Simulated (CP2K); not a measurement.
# GFN2-xTB run of C2H4OSiTe (SMILES O[SiH]1C=C1[TeH])

What is the vertical electron affinity of C2H4OSiTe at GFN2-xTB? 

The results are computed with CP2K 2026.2.

1 further run of the same task is left out (set aside as unsound or not needed).

### 1 The structure to begin with

The species is C2H4OSiTe (9 atoms), meant as a singlet with charge 0. As SMILES, `O[SiH]1C=C1[TeH]`. Geometry: a GFN2-xTB relaxation, a rough one for these elements and not checked as a minimum. This is one conformer, not always the lowest.

Bond lengths: O1–Si2 1.625 Å, Si2–C3 1.853 Å, Si2–C4 1.870 Å, C3–C4 1.346 Å, C4–Te5 2.099 Å, O1–H6 0.953 Å, Si2–H7 1.440 Å, C3–H8 1.076 Å, Te5–H9 1.650 Å. Some angles: O1–Si2–C3 125.2°, O1–Si2–C4 123.5°, C3–Si2–C4 42.4°, Si2–C3–C4 69.5°, Si2–C4–C3 68.1°, Si2–C4–Te5 157.1°, C3–C4–Te5 134.7°, O1–Si2–H7 101.7°, C3–Si2–H7 128.3°, C4–Si2–H7 127.0°.

### 2 Energy and gradient at GFN2-xTB

Input file molecule.xyz:

```xyz
9

O      0.380700     1.042330     1.947160
Si     0.737250     0.732240     0.392050
C      0.956640    -0.957010    -0.337990
C     -0.242770    -0.448450    -0.676880
Te    -1.846670    -1.111170    -1.858320
H     -0.107130     0.432900     2.493700
H      1.350130     1.968720    -0.020470
H      1.505760    -1.857230    -0.553530
H     -2.733920     0.197670    -1.385710
```

Input file job.inp:

```
&FORCE_EVAL
  METHOD Quickstep
  &DFT
    CHARGE 0
    MULTIPLICITY 1
    &QS
      METHOD XTB
      EPS_DEFAULT 1.0E-10
      &XTB
        GFN_TYPE TBLITE
        &TBLITE
          METHOD GFN2
        &END TBLITE
        CHECK_ATOMIC_CHARGES F
      &END XTB
    &END QS
    &POISSON
      PERIODIC NONE
      POISSON_SOLVER ANALYTIC
    &END POISSON
    &SCF
      SCF_GUESS ATOMIC
      EPS_SCF 1.0E-06
      MAX_SCF 150
      ADDED_MOS 2
      &DIAGONALIZATION
        ALGORITHM STANDARD
      &END DIAGONALIZATION
      &MIXING
        METHOD DIRECT_P_MIXING
        ALPHA 0.4
      &END MIXING
      &SMEAR ON
        METHOD FERMI_DIRAC
        ELECTRONIC_TEMPERATURE [K] 300
      &END SMEAR
    &END SCF
    # extra output
    &PRINT
      &MOMENTS
        PERIODIC F
        REFERENCE COM
        MAX_MOMENT 1
      &END MOMENTS
      &MO ON
        ENERGIES T
        OCCUPATION_NUMBERS T
        NDIGITS 6
        &EACH
          QS_SCF 0
        &END EACH
        ADD_LAST NUMERIC
      &END MO
      &HIRSHFELD OFF
      &END HIRSHFELD
    &END PRINT
  &END DFT
  &SUBSYS
    &CELL
      ABC [angstrom] 20.2 19.8 20.4
      PERIODIC NONE
    &END CELL
    &TOPOLOGY
      COORD_FILE_NAME molecule.xyz
      COORD_FILE_FORMAT XYZ
      &CENTER_COORDINATES
      &END CENTER_COORDINATES
    &END TOPOLOGY
  &END SUBSYS
  &PRINT
    &FORCES ON
    &END FORCES
  &END PRINT
&END FORCE_EVAL
&GLOBAL
  PROJECT job
  RUN_TYPE ENERGY_FORCE
  PRINT_LEVEL MEDIUM
&END GLOBAL
```

Run with:

```sh
$ OMP_NUM_THREADS=1 cp2k.psmp job.inp > job.out
```

Output:

```text
CP2K| version string:                                       CP2K version 2026.2
[...]
 GLOBAL| Method name                                                        CP2K
[...]
 GLOBAL| Run type                                                   ENERGY_FORCE
[...]
                             - Atoms:                                          9
[...]
                             - Spherical basis functions:                     34
[...]
 Number of electrons:                                                         28
[...]
  *** SCF run converged in    21 steps ***
[...]
  Fermi energy:                                                -0.24416414127086
[...]
 TB_DIPOLE| Moment [Debye]         -0.30379137       0.19631299       0.56287818
 TB_DIPOLE| Derivative [a.u.]       0.00000000       0.00000000       0.00000000
[...]
 ENERGY| Total FORCE_EVAL ( QS ) energy [hartree]            -15.130088224564160
 FORCES| Atomic forces [hartree/bohr]
 FORCES|   Atom     x               y               z               |f|
 FORCES|      1  4.88441324E-05  3.21204703E-05 -3.97964124E-04   4.02234904E-04
 FORCES|      2  6.16912394E-05  8.39905685E-05  5.37641504E-04   5.47648255E-04
 FORCES|      3  8.45852388E-05 -5.50733463E-05  2.73062972E-05   1.04562756E-04
 FORCES|      4 -2.03169912E-04 -1.17646448E-04 -8.48745357E-05   2.49644521E-04
 FORCES|      5 -1.26613818E-04 -1.11485431E-04  2.65600076E-04   3.14648154E-04
 FORCES|      6  1.32916643E-04 -1.74412416E-04  2.41632051E-04   3.26301353E-04
 FORCES|      7 -9.27258862E-05  1.37779214E-04 -8.17227965E-05   1.85094077E-04
 FORCES|      8 -1.72341645E-05  6.48896731E-05 -9.46011026E-05   1.16004546E-04
 FORCES|      9  1.11706527E-04  1.39837715E-04 -4.13017369E-04   4.50129183E-04
 FORCES| Sum     2.06377884E-16 -1.73743398E-17 -8.67903839E-17
 FORCES| Total atomic force                                       2.24557942E-16
[...]
```

Run time: 0.49 s. Hardware: 1 thread of Arm Neoverse N1, shared host; peak memory 0.14 GiB.

### 3 The doublet anion at the same level

molecule.xyz is that of step 2.

Input file qs.inp:

```
&FORCE_EVAL
  METHOD QS
  &DFT
    CHARGE -1
    MULTIPLICITY 2
    UNRESTRICTED_KOHN_SHAM T
    &QS
      METHOD XTB
      EPS_DEFAULT 1.0E-10
      &XTB
        GFN_TYPE TBLITE
        &TBLITE
          METHOD GFN2
        &END TBLITE
        CHECK_ATOMIC_CHARGES F
      &END XTB
    &END QS
    &POISSON
      PERIODIC NONE
      POISSON_SOLVER ANALYTIC
    &END POISSON
    &SCF
      SCF_GUESS ATOMIC
      EPS_SCF 1.0E-06
      MAX_SCF 150
      ADDED_MOS 2
      &DIAGONALIZATION
        ALGORITHM STANDARD
      &END DIAGONALIZATION
      &MIXING
        METHOD DIRECT_P_MIXING
        ALPHA 0.4
      &END MIXING
    &END SCF
    &PRINT
      &MOMENTS
        PERIODIC F
        REFERENCE COM
        MAX_MOMENT 1
      &END MOMENTS
      &MO ON
        ENERGIES T
        OCCUPATION_NUMBERS T
        NDIGITS 6
        &EACH
          QS_SCF 0
        &END EACH
        ADD_LAST NUMERIC
      &END MO
      &HIRSHFELD OFF
      &END HIRSHFELD
    &END PRINT
  &END DFT
  &SUBSYS
    &CELL
      ABC [angstrom] 20.2 19.8 20.4
      PERIODIC NONE
    &END CELL
    &TOPOLOGY
      COORD_FILE_NAME molecule.xyz
      COORD_FILE_FORMAT XYZ
      &CENTER_COORDINATES
      &END CENTER_COORDINATES
    &END TOPOLOGY
  &END SUBSYS
  &PRINT
    &FORCES ON
    &END FORCES
  &END PRINT
&END FORCE_EVAL

&GLOBAL
  PROJECT_NAME qs
  RUN_TYPE ENERGY_FORCE
  PRINT_LEVEL MEDIUM
&END GLOBAL
```

Run with:

```sh
$ OMP_NUM_THREADS=1 cp2k.psmp -i qs.inp -o qs.out
```

Output:

```text
CP2K| version string:                                       CP2K version 2026.2
[...]
 GLOBAL| Method name                                                        CP2K
[...]
 GLOBAL| Run type                                                   ENERGY_FORCE
[...]
                             - Atoms:                                          9
[...]
                             - Spherical basis functions:                     34
[...]
 Number of electrons:                                                         15
[...]
  *** SCF run converged in    28 steps ***
[...]
  Fermi energy:                                                 0.00783082120948
[...]
 TB_DIPOLE| Moment [Debye]         -4.31419542      -3.02810818      -3.53010773
 TB_DIPOLE| Derivative [a.u.]       0.00000000       0.00000000       0.00000000
[...]
 ENERGY| Total FORCE_EVAL ( QS ) energy [hartree]            -15.232816465502427
 FORCES| Atomic forces [hartree/bohr]
 FORCES|   Atom     x               y               z               |f|
 FORCES|      1 -5.29934403E-03  8.16181721E-03  3.35600529E-02   3.49424593E-02
 FORCES|      2  2.04935441E-02 -5.98653996E-03 -3.29380640E-02   3.92522620E-02
 FORCES|      3  1.04581693E-02  1.27305364E-03  1.30081813E-02   1.67393773E-02
 FORCES|      4 -1.67059351E-02  9.49881514E-03  2.59423340E-02   3.22849880E-02
 FORCES|      5 -7.67210270E-03 -3.11324486E-02 -3.84209354E-02   5.00425698E-02
 FORCES|      6 -1.53984893E-04 -1.72657597E-03 -6.59457390E-03   6.81859083E-03
 FORCES|      7  7.74834014E-04  5.59489187E-03 -8.21266212E-04   5.70768438E-03
 FORCES|      8  6.44869714E-03 -4.80476207E-03 -4.88770158E-03   9.41068861E-03
 FORCES|      9 -8.34387787E-03  1.91217487E-02  1.11519728E-02   2.36564594E-02
 FORCES| Sum    -2.48065457E-16  2.08166817E-16 -6.59194921E-17
 FORCES| Total atomic force                                       3.30477343E-16
[...]
```

Run time: 0.59 s. Hardware: 1 thread of Arm Neoverse N1, shared host; peak memory 0.14 GiB.

### 4 Outcome

At GFN2-xTB:

```
                                                    quantity         value
                             singlet C2H4OSiTe: total energy  -15.13009 Eh
singlet C2H4OSiTe: dipole moment (from atomic charges alone)        0.67 D
                              singlet C2H4OSiTe: HOMO energy      -9.16 eV
                              singlet C2H4OSiTe: LUMO energy      -5.75 eV
                            singlet C2H4OSiTe: HOMO–LUMO gap       3.41 eV
                 singlet C2H4OSiTe: largest force on an atom    0.028 eV/Å
                                 doublet anion: total energy  -15.23282 Eh
           doublet anion: HOMO energy (highest over α and β)       0.10 eV
            doublet anion: LUMO energy (lowest over α and β)       0.32 eV
                     doublet anion: largest force on an atom    2.573 eV/Å
           vertical electron affinity (to the doublet anion)      2.795 eV
```

What this shows: At fixed nuclei the extra electron is bound by 2.80 eV (64 kcal/mol). A minimal valence basis can't be trusted even for the sign of an electron affinity. No empirical shift is applied, and without it xTB methods put this difference several eV too high. The dipole (singlet C2H4OSiTe) comes from point charges on the atoms alone, without atomic dipoles, so it is partial. 
